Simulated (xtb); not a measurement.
# GFN2-xTB (symmetry threshold 0.3) run of BSiH3OF2 (SMILES B[Si](O)(F)F)

Wanted: vibrational wavenumbers of BSiH3OF2. 

The calculation is run with xtb 6.7.1.

4 further runs of the same task are left out: 4 set aside as unsound or not needed.

### Step 1. Starting point

The species is BSiH3OF2 (8 atoms), meant as a singlet with charge 0. SMILES: `B[Si](O)(F)F`. The shape was relaxed beforehand at GFN2-xTB. This is one conformer, not always the lowest.

Bond lengths: B1–Si2 1.936 Å, Si2–O3 1.615 Å, Si2–F4 1.617 Å, Si2–F5 1.617 Å, B1–H6 1.167 Å, B1–H7 1.167 Å, O3–H8 0.956 Å. Angles: B1–Si2–O3 111.2°, B1–Si2–F4 116.3°, B1–Si2–F5 116.5°, O3–Si2–F4 107.3°, O3–Si2–F5 107.1°, F4–Si2–F5 97.1°, Si2–B1–H6 121.5°, Si2–B1–H7 121.4°, Si2–O3–H8 122.5°, H6–B1–H7 117.1°.

### Step 2. Vibrational wavenumbers at GFN2-xTB (symmetry threshold 0.3)

input.inp

```
$symmetry
   desy=0.3
$end
```

coord

```
$coord
     -2.138621952500      1.867616328968      0.363791176252  b
      0.550080377617     -0.427248179517     -0.579408927072  si
      1.762547556438     -1.777816543525      1.873984706008  o
     -0.185741180789     -2.636035663024     -2.558991528923  f
      2.861423297908      0.763978477664     -2.184655680896  f
     -1.752154062753      4.009148459700      0.723235982417  h
     -4.215941189518      1.167302724443      0.606016270906  h
      3.118388256335     -2.966926707446      1.756028001308  h
$end
```

Started as:

```sh
$ xtb coord --gfn 2 -c 0 -u 0 --input input.inp --hess > run.log 2> xtb.err
```

Standard output:

```text
* xtb version 6.7.1
[...]
          :  # basis functions                  29          :
[...]
          :  # electrons                        30          :
[...]
          :  Hamiltonian                  GFN2-xTB          :
[...]
          :  net charge                          0          :
          :  unpaired electrons                  0          :
[...]
   *** convergence criteria satisfied after 13 iterations ***
[...]
         ::                     SUMMARY                     ::
         :::::::::::::::::::::::::::::::::::::::::::::::::::::
         :: total energy             -18.176619017586 Eh    ::
         :: gradient norm              0.000029822750 Eh/a0 ::
         :: HOMO-LUMO gap              3.140852068552 eV    ::
         ::.................................................::
         :: SCC energy               -18.264273213110 Eh    ::
         :: -> isotropic ES            0.076882025775 Eh    ::
         :: -> anisotropic ES          0.000537492578 Eh    ::
         :: -> anisotropic XC         -0.004585975633 Eh    ::
         :: -> dispersion             -0.003817230528 Eh    ::
         :: repulsion energy           0.087654195524 Eh    ::
         :: add. restraining           0.000000000000 Eh    ::
         :: total charge              -0.000000000000 e     ::
         :::::::::::::::::::::::::::::::::::::::::::::::::::::
[...]
        15        2.0000           -0.4299422             -11.6993 (HOMO)
        16                         -0.3145176              -8.5585 (LUMO)
[...]
     #   Z          covCN         q      C6AA      α(0)
     1   5 b        2.823     0.189    18.415     7.168
     2  14 si       3.126     0.646   147.992    26.080
     3   8 o        1.576    -0.470    22.313     6.374
     4   9 f        0.705    -0.285    12.164     4.118
     5   9 f        0.705    -0.285    12.164     4.118
     6   1 h        0.940    -0.061     4.367     3.267
     7   1 h        0.940    -0.061     4.358     3.264
     8   1 h        0.809     0.327     0.645     1.261
[...]
     #   Z sym  total        # sym  WBO       # sym  WBO       # sym  WBO
 ---------------------------------------------------------------------------
     1   5 b    2.992 --     6 h    0.999     7 h    0.999     2 si   0.865
     2  14 si   4.156 --     3 o    1.191     5 f    1.043     4 f    1.043
                             1 b    0.865
     3   8 o    2.186 --     2 si   1.191     8 h    0.866
     4   9 f    1.163 --     2 si   1.043
     5   9 f    1.163 --     2 si   1.043
     6   1 h    0.996 --     1 b    0.999
     7   1 h    0.996 --     1 b    0.999
     8   1 h    0.893 --     3 o    0.866
 ---------------------------------------------------------------------------
[...]
molecular dipole:
                 x           y           z       tot (Debye)
 q only:       -0.259       0.162       0.658
   full:       -0.312       0.203       0.729       2.082
molecular quadrupole (traceless):
[...]
 projected vibrational frequencies (cm⁻¹)
eigval :       -0.00    -0.00    -0.00     0.00     0.00     0.00
eigval :       58.37   148.14   149.09   218.38   258.02   296.40
eigval :      322.86   666.61   680.19   730.11   766.54   809.34
eigval :      859.42   937.70  1197.70  2674.70  2712.35  3618.67
 reduced masses (amu)
   1: 15.51   2: 15.94   3: 18.89   4: 17.58   5: 18.99   6: 16.20   7:  1.93   8: 13.22
   9: 13.63  10: 11.43  11: 19.46  12: 17.88  13:  9.38  14: 13.18  15:  4.32  16:  4.22
  17:  7.16  18: 22.40  19: 18.13  20: 20.06  21:  2.77  22:  1.48  23:  2.12  24:  1.88
[...]
         ::                  THERMODYNAMIC                  ::
         :::::::::::::::::::::::::::::::::::::::::::::::::::::
         :: total free energy         -18.168898490467 Eh   ::
         ::.................................................::
         :: total energy              -18.176619017636 Eh   ::
         :: zero point energy           0.038967132527 Eh   ::
         :: G(RRHO) w/o ZPVE           -0.031246605358 Eh   ::
         :: G(RRHO) contrib.            0.007720527169 Eh   ::
         :::::::::::::::::::::::::::::::::::::::::::::::::::::
[...]
          | TOTAL ENERGY              -18.176619017636 Eh   |
          | TOTAL ENTHALPY            -18.129301312224 Eh   |
          | TOTAL FREE ENERGY         -18.168898490467 Eh   |
          | GRADIENT NORM               0.000029671983 Eh/α |
[...]
```

Standard error:

```text
normal termination of xtb
```

It also wrote vibspectrum:

```text
$vibrational spectrum
#  mode     symmetry     wave number   IR intensity    selection rules
#                         cm**(-1)      (km*mol⁻¹)        IR
     1                      -0.00         0.00000          -
     2                      -0.00         0.00000          -
     3                      -0.00         0.00000          -
     4                       0.00         0.00000          -
     5                       0.00         0.00000          -
     6                       0.00         0.00000          -
     7        a             58.37         0.14501         YES
     8        a            148.14         0.95471         YES
     9        a            149.09         3.51507         YES
    10        a            218.38         8.86981         YES
    11        a            258.02        34.82465         YES
    12        a            296.40        92.06510         YES
    13        a            322.86       160.05182         YES
    14        a            666.61        21.19796         YES
    15        a            680.19         0.78263         YES
    16        a            730.11       146.89122         YES
    17        a            766.54        37.03756         YES
    18        a            809.34       283.50292         YES
    19        a            859.42       309.77219         YES
    20        a            937.70       185.02866         YES
    21        a           1197.70         3.98143         YES
    22        a           2674.70        26.86749         YES
    23        a           2712.35        81.25388         YES
    24        a           3618.67        26.09946         YES
$end
```

Run time: 0.2 s. Hardware: 1 thread of Intel Xeon at 2.70GHz, shared host.

### Step 3. What came out

Level: GFN2-xTB (symmetry threshold 0.3).

```
                      quantity          value
                  total energy   -18.17662 Eh
                 dipole moment         2.08 D
                   HOMO energy      -11.70 eV
                   LUMO energy       -8.56 eV
                 HOMO–LUMO gap        3.14 eV
             dispersion energy  -10.02 kJ/mol
mean polarisability (D4 model)     55.7 bohr³
    lowest harmonic wavenumber        58 cm⁻¹
   highest harmonic wavenumber      3619 cm⁻¹
             zero-point energy   102.3 kJ/mol
```

What this shows: All 18 modes are real, so the shape is a minimum at this level. Mulliken charges run from -0.47 on O3 to +0.65 on Si2.
